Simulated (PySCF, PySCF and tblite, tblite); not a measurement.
# C₅H₁₂Ge: a scan of pseudorotation, part 3 of 4

PySCF and tblite. Atoms count from 0. Earlier steps stand in the parts before.

### 14 Couplings, coordinate held at 359.8: B3LYP/pcseg-1+pcJ-1

Job settings and geometry (Å):

```
{"job": {"kind": "j", "xc": "B3LYP", "basis": {"default": "pcseg-1", "H": "pcJ-1"}, "nuclei": ["H"], "every": 4, "pop": false}, "charge": 0, "multiplicity": 1}
C      1.968329    -0.039032     0.445878
C      0.838759    -0.110522    -0.577977
C     -0.131933    -1.259905    -0.199592
C     -1.605771    -0.874689    -0.332337
Ge    -1.607918     1.010202     0.243472
C      0.120886     1.248879    -0.675086
H      2.461336    -1.004804     0.542866
H      1.569971     0.249194     1.418101
H      2.714106     0.695476     0.147470
H      1.283615    -0.338026    -1.553256
H      0.090667    -2.147622    -0.794980
H      0.049861    -1.519600     0.846819
H     -2.233928    -1.561320     0.230764
H     -1.922379    -0.922759    -1.376167
H     -2.739531     1.865991    -0.258745
H     -1.557148     1.187831     1.737641
H      0.754289     2.044456    -0.288622
H     -0.086545     1.490075    -1.719532
```

Log:

```text
coarse grid: 62984 points
cycle   1  E = -2274.4772730399  dE = -2.081e-01  |g| = 5.110e-01  |ddm| = 3.618e+00
cycle   2  E = -2274.4138848034  dE =  6.339e-02  |g| = 6.938e-01  |ddm| = 1.242e+00
cycle   3  E = -2274.5472824027  dE = -1.334e-01  |g| = 6.451e-02  |ddm| = 7.699e-01
cycle   4  E = -2274.5482625905  dE = -9.802e-04  |g| = 2.531e-02  |ddm| = 9.774e-02
cycle   5  E = -2274.5484174362  dE = -1.548e-04  |g| = 5.339e-03  |ddm| = 2.757e-02
cycle   6  E = -2274.5484246643  dE = -7.228e-06  |g| = 1.044e-03  |ddm| = 6.030e-03
final grid: 133544 points
cycle   7  E = -2274.5483365766  dE = -7.887e-08  |g| = 1.198e-03  |ddm| = 4.306e-03
cycle   8  E = -2274.5483364051  dE =  1.715e-07  |g| = 1.452e-03  |ddm| = 3.388e-03
cycle   9  E = -2274.5483369743  dE = -5.692e-07  |g| = 1.549e-04  |ddm| = 1.751e-03
cycle  10  E = -2274.5483369810  dE = -6.635e-09  |g| = 1.019e-05  |ddm| = 2.013e-04
cycle  11  E = -2274.5483369810  dE = -1.546e-11  |g| = 5.459e-06  |ddm| = 1.715e-05
converged SCF energy = -2274.5483369810

Indirect spin-spin couplings (Hz)
  i      j    bonds     total        FC       PSO       DSO        SD
  6 H    7 H    2    -12.890   -12.626     2.023    -2.288         -
  6 H    8 H    2    -13.253   -12.894     2.087    -2.446         -
  6 H    9 H    3      3.510     3.428     0.314    -0.232         -
  6 H   11 H    4      0.469    -0.154    -0.804     1.427         -
  6 H   12 H    5     -0.156    -0.001     0.599    -0.753         -
  6 H   13 H    5     -0.205     0.036     0.765    -1.006         -
  6 H   14 H    5     -1.186     0.200     0.656    -2.042         -
  6 H   15 H    5     -0.160    -0.003     0.437    -0.595         -
  6 H   16 H    4      0.815     1.069     1.096    -1.350         -
  6 H   17 H    4      1.213     1.556     1.179    -1.522         -
  7 H    8 H    2    -12.754   -12.514     2.020    -2.260         -
  7 H    9 H    3     13.459    14.180     1.829    -2.549         -
  7 H   10 H    4     -0.374    -0.101     0.944    -1.217         -
  7 H   11 H    4      0.446    -0.454    -1.157     2.057         -
  7 H   12 H    5     -0.206    -0.026     0.365    -0.546         -
  7 H   13 H    5     -0.374     0.108     0.804    -1.286         -
  7 H   14 H    5     -2.065    -0.069     0.300    -2.296         -
  7 H   15 H    5      1.244     0.280    -0.741     1.705         -
  7 H   16 H    4      0.452    -0.260    -0.559     1.271         -
  7 H   17 H    4     -0.474    -0.108     1.123    -1.489         -
  8 H    9 H    3      4.519     4.362     0.183    -0.025         -
  8 H   10 H    4     -0.606    -0.262     1.025    -1.369         -
  8 H   11 H    4      0.742     1.029     1.084    -1.371         -
  8 H   13 H    5     -0.362     0.010     0.823    -1.195         -
  8 H   14 H    5     -1.152     0.078     0.513    -1.743         -
  8 H   16 H    4      0.613    -0.239    -1.048     1.900         -
  8 H   17 H    4     -0.307    -0.312     0.516    -0.511         -
  9 H   10 H    3     10.233     9.678    -0.422     0.978         -
  9 H   11 H    3      7.210     7.684     1.451    -1.925         -
  9 H   12 H    4     -1.172    -0.756     1.132    -1.549         -
  9 H   14 H    4     -0.625     0.833     0.624    -2.082         -
  9 H   15 H    4     -1.040     0.306     0.883    -2.229         -
  9 H   16 H    3      1.013     1.086     0.910    -0.983         -
  9 H   17 H    3     12.978    12.187    -0.423     1.214         -
 10 H   11 H    2    -14.028   -14.121     1.684    -1.591         -
 10 H   12 H    3      1.292     1.163     0.603    -0.474         -
 10 H   13 H    3      9.566     9.067     0.050     0.449         -
 10 H   14 H    4      1.738     3.357     0.768    -2.387         -
 10 H   15 H    4     -1.629    -0.583     0.844    -1.890         -
 10 H   16 H    4     -1.016    -0.520     1.266    -1.763         -
 10 H   17 H    4     -0.261    -0.140     0.657    -0.778         -
 11 H   12 H    3      7.952     7.286    -0.085     0.751         -
 11 H   13 H    3     15.683    16.202     1.721    -2.240         -
 11 H   14 H    4     -2.813    -0.150     0.612    -3.275         -
 11 H   15 H    4      0.352    -0.045    -0.384     0.780         -
 11 H   16 H    4     -0.277     0.004     0.766    -1.048         -
 11 H   17 H    4     -1.167    -0.596     1.230    -1.801         -
 12 H   13 H    2    -13.909   -14.530     2.039    -1.418         -
 12 H   14 H    3     -1.909    -0.329     0.465    -2.045         -
 12 H   15 H    3      0.334     0.921     0.137    -0.724         -
 12 H   17 H    4     -1.018    -0.143     0.960    -1.834         -
 13 H   14 H    3      0.930     1.501     0.026    -0.597         -
 13 H   15 H    3      5.795     8.986     0.885    -4.075         -
 13 H   16 H    4     -1.008    -0.186     0.960    -1.782         -
 13 H   17 H    4      0.953     0.403    -0.452     1.003         -
 14 H   15 H    2     14.540    18.126     0.518    -4.104         -
 14 H   16 H    3     -1.506     0.118     0.441    -2.064         -
 14 H   17 H    3      2.034     2.418    -0.048    -0.335         -
 15 H   16 H    3      1.284     1.828     0.062    -0.606         -
 15 H   17 H    3      6.550     9.746     0.852    -4.048         -
 16 H   17 H    2    -14.919   -15.635     1.911    -1.194         -
```

It took 37 s on 1 thread of Arm Neoverse V2, shared host; peak memory 1.1 GiB.

This run: HOMO -7.52 eV, LUMO 0.86 eV; dipole 0.61 D.

### 15 Couplings, coordinate held at 72.6: B3LYP/pcseg-1+pcJ-1

Job settings and geometry (Å):

```
{"job": {"kind": "j", "xc": "B3LYP", "basis": {"default": "pcseg-1", "H": "pcJ-1"}, "nuclei": ["H"], "every": 4, "pop": false}, "charge": 0, "multiplicity": 1}
C      1.629354    -0.034904     0.736492
C      0.921098    -0.111295    -0.612166
C     -0.093370    -1.270921    -0.613564
C     -1.451176    -0.885375     0.002604
Ge    -1.414037     1.082140     0.228937
C      0.195211     1.201510    -0.905546
H      2.178503    -0.953307     0.935548
H      0.901230     0.111039     1.534081
H      2.332129     0.795531     0.758263
H      1.673391    -0.305553    -1.385550
H     -0.255809    -1.571353    -1.651728
H      0.337963    -2.127026    -0.094120
H     -1.603072    -1.400335     0.950787
H     -2.266879    -1.190779    -0.650151
H     -2.629393     1.800495    -0.300535
H     -1.249056     1.562542     1.646353
H      0.845801     2.055273    -0.729087
H     -0.112566     1.233002    -1.952530
```

Log:

```text
coarse grid: 62984 points
cycle   1  E = -2274.4801953974  dE = -1.990e-01  |g| = 5.112e-01  |ddm| = 3.616e+00
cycle   2  E = -2274.4154400787  dE =  6.476e-02  |g| = 6.989e-01  |ddm| = 1.239e+00
cycle   3  E = -2274.5499482580  dE = -1.345e-01  |g| = 6.525e-02  |ddm| = 7.678e-01
cycle   4  E = -2274.5509652521  dE = -1.017e-03  |g| = 2.333e-02  |ddm| = 9.839e-02
cycle   5  E = -2274.5510962243  dE = -1.310e-04  |g| = 5.604e-03  |ddm| = 2.695e-02
cycle   6  E = -2274.5511040587  dE = -7.834e-06  |g| = 1.132e-03  |ddm| = 6.135e-03
final grid: 133544 points
cycle   7  E = -2274.5511307963  dE = -9.345e-08  |g| = 1.267e-03  |ddm| = 4.808e-03
cycle   8  E = -2274.5511306446  dE =  1.517e-07  |g| = 1.490e-03  |ddm| = 3.720e-03
cycle   9  E = -2274.5511312494  dE = -6.047e-07  |g| = 1.494e-04  |ddm| = 1.900e-03
cycle  10  E = -2274.5511312555  dE = -6.108e-09  |g| = 1.153e-05  |ddm| = 1.854e-04
cycle  11  E = -2274.5511312555  dE = -2.183e-11  |g| = 6.141e-06  |ddm| = 1.899e-05
converged SCF energy = -2274.5511312555

Indirect spin-spin couplings (Hz)
  i      j    bonds     total        FC       PSO       DSO        SD
  6 H    7 H    2    -13.162   -13.131     1.952    -1.983         -
  6 H    8 H    2    -13.121   -12.852     2.081    -2.350         -
  6 H    9 H    3      4.211     4.062     0.206    -0.057         -
  6 H   10 H    4     -0.265    -0.044     0.780    -1.000         -
  6 H   11 H    4      0.477    -0.251    -1.184     1.913         -
  6 H   12 H    5      0.196     0.048     0.117     0.031         -
  6 H   13 H    5     -0.218     0.127     0.881    -1.227         -
  6 H   14 H    5     -1.824    -0.171     0.705    -2.358         -
  6 H   15 H    5      0.184     0.284     0.521    -0.621         -
  6 H   16 H    4      0.268     0.521     1.046    -1.298         -
  6 H   17 H    4      2.875     3.280     1.241    -1.645         -
  7 H    8 H    2    -13.064   -13.091     1.943    -1.917         -
  7 H    9 H    3     14.458    15.083     1.811    -2.436         -
  7 H   10 H    4     -0.644    -0.243     1.173    -1.574         -
  7 H   11 H    4      0.179    -0.226    -0.175     0.579         -
  7 H   12 H    5      1.032     0.306    -0.807     1.533         -
  7 H   13 H    5     -0.463     0.030     0.731    -1.224         -
  7 H   14 H    5     -3.110    -0.049     0.252    -3.313         -
  7 H   15 H    5      2.200     0.454    -1.262     3.008         -
  7 H   17 H    4     -0.807    -0.248     1.134    -1.693         -
  8 H    9 H    3      3.628     3.508     0.306    -0.186         -
  8 H   10 H    4      2.065     2.478     1.226    -1.640         -
  8 H   11 H    4      0.542     0.858     1.060    -1.375         -
  8 H   12 H    5     -0.214     0.101     0.751    -1.065         -
  8 H   13 H    5     -0.899    -0.274     1.024    -1.650         -
  8 H   14 H    5     -1.699     0.003     0.511    -2.212         -
  8 H   15 H    5      0.359     0.048     0.057     0.254         -
  8 H   16 H    4      0.746    -0.174    -1.087     2.006         -
  8 H   17 H    4     -0.225    -0.009     0.911    -1.126         -
  9 H   10 H    3      7.882     7.388    -0.293     0.786         -
  9 H   11 H    3      0.754     0.743     0.511    -0.500         -
  9 H   12 H    4     -1.038    -0.583     1.193    -1.648         -
  9 H   13 H    4     -0.364    -0.033     0.979    -1.310         -
  9 H   14 H    4     -0.293     1.242     0.756    -2.292         -
  9 H   15 H    4     -0.612     0.573     0.875    -2.060         -
  9 H   16 H    3      1.828     1.614     0.463    -0.250         -
  9 H   17 H    3      6.917     6.389    -0.018     0.546         -
 10 H   11 H    2    -13.888   -13.889     1.728    -1.727         -
 10 H   12 H    3      7.048     7.425     1.439    -1.817         -
 10 H   13 H    3     15.277    14.489    -0.347     1.136         -
 10 H   14 H    4     -1.128    -0.002     0.384    -1.509         -
 10 H   15 H    4     -1.829     0.034     0.836    -2.699         -
 10 H   16 H    4     -0.758    -0.373     1.096    -1.481         -
 10 H   17 H    4      0.493    -0.173    -0.541     1.207         -
 11 H   12 H    3     13.449    12.754    -0.304     0.999         -
 11 H   13 H    3      2.384     2.575     1.091    -1.283         -
 11 H   14 H    4     -1.382     0.375     0.815    -2.572         -
 11 H   15 H    4     -0.435     0.395     0.496    -1.326         -
 11 H   16 H    4      0.956     1.449     1.243    -1.736         -
 11 H   17 H    4     -0.625    -0.244     1.151    -1.532         -
 12 H   13 H    2    -15.543   -16.203     2.003    -1.343         -
 12 H   14 H    3     -0.024     2.104     0.592    -2.720         -
 12 H   15 H    3      3.748     3.974    -0.081    -0.145         -
 12 H   16 H    4     -0.477     0.598     0.967    -2.043         -
 12 H   17 H    4     -1.176    -0.252     1.030    -1.953         -
 13 H   14 H    3      3.186     3.349    -0.078    -0.085         -
 13 H   15 H    3      4.164     6.889     0.756    -3.481         -
 13 H   16 H    4     -1.527    -0.454     1.020    -2.092         -
 13 H   17 H    4      0.168     0.145     0.054    -0.030         -
 14 H   15 H    2     14.239    17.565     0.483    -3.810         -
 14 H   16 H    3     -1.447     0.184     0.461    -2.092         -
 14 H   17 H    3      2.314     2.684    -0.051    -0.319         -
 15 H   16 H    3      0.585     1.157     0.075    -0.647         -
 15 H   17 H    3      5.586     8.768     0.840    -4.022         -
 16 H   17 H    2    -13.832   -14.493     1.949    -1.288         -
```

It took 40 s on 1 thread of Arm Neoverse V2, shared host; peak memory 1.1 GiB.

In short: HOMO -7.58 eV, LUMO 0.82 eV; dipole 0.68 D.

### 16 Couplings, coordinate held at 143.5: B3LYP/pcseg-1+pcJ-1

Job settings and geometry (Å):

```
{"job": {"kind": "j", "xc": "B3LYP", "basis": {"default": "pcseg-1", "H": "pcJ-1"}, "nuclei": ["H"], "every": 4, "pop": false}, "charge": 0, "multiplicity": 1}
C      1.821279    -0.286312     0.549831
C      0.860899    -0.089910    -0.622321
C     -0.231893    -1.176019    -0.603329
C     -1.360330    -0.809851     0.357221
Ge    -1.675864     1.071592    -0.139064
C      0.241764     1.321871    -0.560561
H      2.256333    -1.283873     0.530437
H      1.296169    -0.155558     1.493984
H      2.632965     0.437616     0.505929
H      1.434067    -0.201819    -1.547896
H     -0.653540    -1.255394    -1.610609
H      0.210000    -2.143173    -0.355278
H     -1.032390    -0.890656     1.393227
H     -2.209871    -1.477128     0.228521
H     -2.571853     1.209306    -1.340577
H     -2.239429     1.978588     0.925272
H      0.738437     1.920326     0.201577
H      0.383383     1.845214    -1.505954
```

Log:

```text
coarse grid: 62984 points
cycle   1  E = -2274.4799020381  dE = -2.038e-01  |g| = 5.134e-01  |ddm| = 3.615e+00
cycle   2  E = -2274.4137171080  dE =  6.618e-02  |g| = 7.045e-01  |ddm| = 1.247e+00
cycle   3  E = -2274.5502935603  dE = -1.366e-01  |g| = 6.468e-02  |ddm| = 7.765e-01
cycle   4  E = -2274.5512921540  dE = -9.986e-04  |g| = 2.335e-02  |ddm| = 9.760e-02
cycle   5  E = -2274.5514215211  dE = -1.294e-04  |g| = 5.958e-03  |ddm| = 2.679e-02
cycle   6  E = -2274.5514303965  dE = -8.875e-06  |g| = 1.118e-03  |ddm| = 6.994e-03
final grid: 133544 points
cycle   7  E = -2274.5514518282  dE = -1.105e-07  |g| = 1.251e-03  |ddm| = 4.599e-03
cycle   8  E = -2274.5514516412  dE =  1.870e-07  |g| = 1.520e-03  |ddm| = 3.629e-03
cycle   9  E = -2274.5514522690  dE = -6.278e-07  |g| = 1.761e-04  |ddm| = 1.861e-03
cycle  10  E = -2274.5514522776  dE = -8.614e-09  |g| = 1.285e-05  |ddm| = 2.261e-04
cycle  11  E = -2274.5514522776  dE = -2.547e-11  |g| = 5.808e-06  |ddm| = 2.037e-05
converged SCF energy = -2274.5514522776

Indirect spin-spin couplings (Hz)
  i      j    bonds     total        FC       PSO       DSO        SD
  6 H    7 H    2    -12.803   -12.538     1.983    -2.248         -
  6 H    8 H    2    -13.409   -13.054     2.070    -2.425         -
  6 H    9 H    3      3.192     3.095     0.274    -0.176         -
  6 H   11 H    4      0.544    -0.180    -1.237     1.961         -
  6 H   12 H    5      0.414     0.139    -0.044     0.319         -
  6 H   14 H    5     -0.962     0.074     0.661    -1.698         -
  6 H   15 H    5     -0.549     0.308     0.591    -1.448         -
  6 H   16 H    4      1.079     1.314     1.097    -1.332         -
  6 H   17 H    4      0.609     0.942     1.154    -1.488         -
  7 H    8 H    2    -13.285   -13.053     2.006    -2.238         -
  7 H    9 H    3     14.314    15.045     1.818    -2.549         -
  7 H   10 H    4     -0.910    -0.498     1.171    -1.583         -
  7 H   12 H    5      1.207    -0.007    -1.728     2.942         -
  7 H   13 H    5     -0.197    -0.062     0.582    -0.718         -
  7 H   14 H    5     -1.832     0.024     0.466    -2.323         -
  7 H   15 H    5     -0.265     0.085    -0.154    -0.197         -
  7 H   16 H    4      0.534    -0.318    -0.814     1.667         -
  7 H   17 H    4     -0.384    -0.059     1.088    -1.413         -
  8 H    9 H    3      5.021     4.887     0.217    -0.083         -
  8 H   10 H    4      1.603     1.986     1.203    -1.585         -
  8 H   11 H    4      0.220     0.555     1.022    -1.356         -
  8 H   13 H    5     -0.558    -0.089     1.024    -1.493         -
  8 H   14 H    5     -1.122     0.028     0.604    -1.755         -
  8 H   15 H    5     -0.656    -0.039     0.380    -0.997         -
  8 H   16 H    4      0.516    -0.327    -0.994     1.837         -
  8 H   17 H    4     -0.258    -0.346     0.340    -0.252         -
  9 H   10 H    3      8.795     8.205    -0.262     0.852         -
  9 H   11 H    3      0.856     0.811     0.468    -0.423         -
  9 H   12 H    4     -1.001    -0.572     1.173    -1.602         -
  9 H   13 H    4     -0.296     0.137     1.156    -1.589         -
  9 H   14 H    4     -0.447     0.196     0.387    -1.031         -
  9 H   15 H    4     -1.250     0.583     0.798    -2.630         -
  9 H   16 H    3      2.123     2.318     1.114    -1.309         -
  9 H   17 H    3     11.865    11.112    -0.395     1.149         -
 10 H   11 H    2    -13.491   -13.608     1.721    -1.604         -
 10 H   12 H    3     16.339    16.894     1.779    -2.334         -
 10 H   13 H    3      6.744     6.143     0.102     0.499         -
 10 H   14 H    4      0.333    -0.142    -0.467     0.943         -
 10 H   15 H    4     -2.591     0.369     0.605    -3.564         -
 10 H   16 H    4     -1.036    -0.460     1.202    -1.778         -
 11 H   12 H    3      6.913     6.501     0.136     0.275         -
 11 H   13 H    3      1.938     1.732     0.472    -0.266         -
 11 H   14 H    4     -1.539    -0.565     0.797    -1.772         -
 11 H   15 H    4      2.522     4.181     0.800    -2.459         -
 11 H   16 H    4      0.959     1.376     1.121    -1.538         -
 11 H   17 H    4     -1.156    -0.718     1.185    -1.623         -
 12 H   13 H    2    -13.918   -14.541     2.010    -1.387         -
 12 H   14 H    3      5.600     8.617     0.870    -3.887         -
 12 H   15 H    3      0.929     1.506     0.009    -0.585         -
 12 H   17 H    4     -1.248    -0.312     1.034    -1.970         -
 13 H   14 H    3      1.119     1.511     0.076    -0.468         -
 13 H   15 H    3     -1.800    -0.075     0.486    -2.211         -
 13 H   16 H    4     -1.534    -0.451     1.023    -2.106         -
 13 H   17 H    4     -0.524     0.554     0.943    -2.020         -
 14 H   15 H    2     13.913    17.456     0.521    -4.063         -
 14 H   16 H    3      4.980     7.691     0.763    -3.474         -
 14 H   17 H    3      4.543     4.663    -0.083    -0.037         -
 15 H   16 H    3      2.494     2.741    -0.099    -0.148         -
 15 H   17 H    3     -0.410     1.688     0.566    -2.665         -
 16 H   17 H    2    -15.657   -16.373     1.904    -1.188         -
```

Run time: 38 s. Hardware: 1 thread of Arm Neoverse V2, shared host; peak memory 1.1 GiB.

In short: HOMO -7.61 eV, LUMO 0.91 eV; dipole 0.58 D.

(Continued in part 4 of 4.)
